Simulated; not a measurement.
# Sr2Si: the cost of one run

Program: an electronic-structure code. Level of theory: DFT PBE, scalar-relativistic, plane waves, PAW. These are calculated values, not measurements.

1 further run of the same task is left out (it didn't finish).

## 1. The system as given

The structure is tetragonal, space group I4/mmm (No. 139). The conventional cell has a = 4.251 Å, b = 4.251 Å, c = 10.428 Å, α = 90.00°, β = 90.00°, γ = 90.00°. Sr (site symmetry 4mm) has 5 Sr at 3.44 to 3.49 Å and 5 Si at 3.46 to 3.49 Å as nearest neighbours. Around Si (site symmetry 4/mmm) lie 10 Sr at 3.46 to 3.49 Å.

As a file:

```cif
data_structure
_symmetry_space_group_name_H-M 'P 1'
_symmetry_Int_Tables_number 1
_cell_length_a 6.0182
_cell_length_b 6.0182
_cell_length_c 6.0182
_cell_angle_alpha 138.639
_cell_angle_beta 138.639
_cell_angle_gamma 59.926
_cell_volume 94.21
loop_
_atom_site_label
_atom_site_type_symbol
_atom_site_fract_x
_atom_site_fract_y
_atom_site_fract_z
_atom_site_occupancy
Sr1 Sr 0.66500 0.66500 0.00000 1
Sr2 Sr 0.33500 0.33500 0.00000 1
Si1 Si 0.00000 0.00000 0.00000 1
```

This is candidate A: MoSi2 (C11b) type (I4/mmm, No. 139).

(A quick probe on a coarse mesh, which set the mesh and smearing, is not shown.)

## 3. Coarse relaxation (candidate A)

The input, input.yaml:

```yaml
crystal:
  lattice:
    - [-2.1254010957, 2.1254010957, 5.2138745629]
    - [2.1254010957, -2.1254010957, 5.2138745629]
    - [2.1254010957, 2.1254010957, -5.2138745629]
  atoms:
    - { symbol: Sr, position: [0.665, 0.665, 0.0] }
    - { symbol: Sr, position: [0.335, 0.335, 0.0] }
    - { symbol: Si, position: [0.0, 0.0, 0.0] }
basis:
  ecutwfc: 420
kpoints:
  mp_grid: { grid: [6, 6, 6] }
hamiltonian:
  xc: pbe
scf:
  occupations: { method: gaussian, width: 0.1 }
  lower_state_search: "off"
output:
  forces: true
  stress: true
  eigenvalues: true
relax:
  adjacent_minimum: "off"
  f_tol: 0.04
  max_steps: 70
  cell: { stress_tol: 0.4 }
```

Command:

```bash
$ dft run input.yaml --threads 1 --pin off --max-ram 2560MiB --backend cpu --events-out ev --progress --plain --runs-dir out
```

**Question.** How long does this run take on 1 thread of Arm Neoverse V1, shared host, and how much memory does it need?

About 48 s, with a peak of 0.36 GiB.
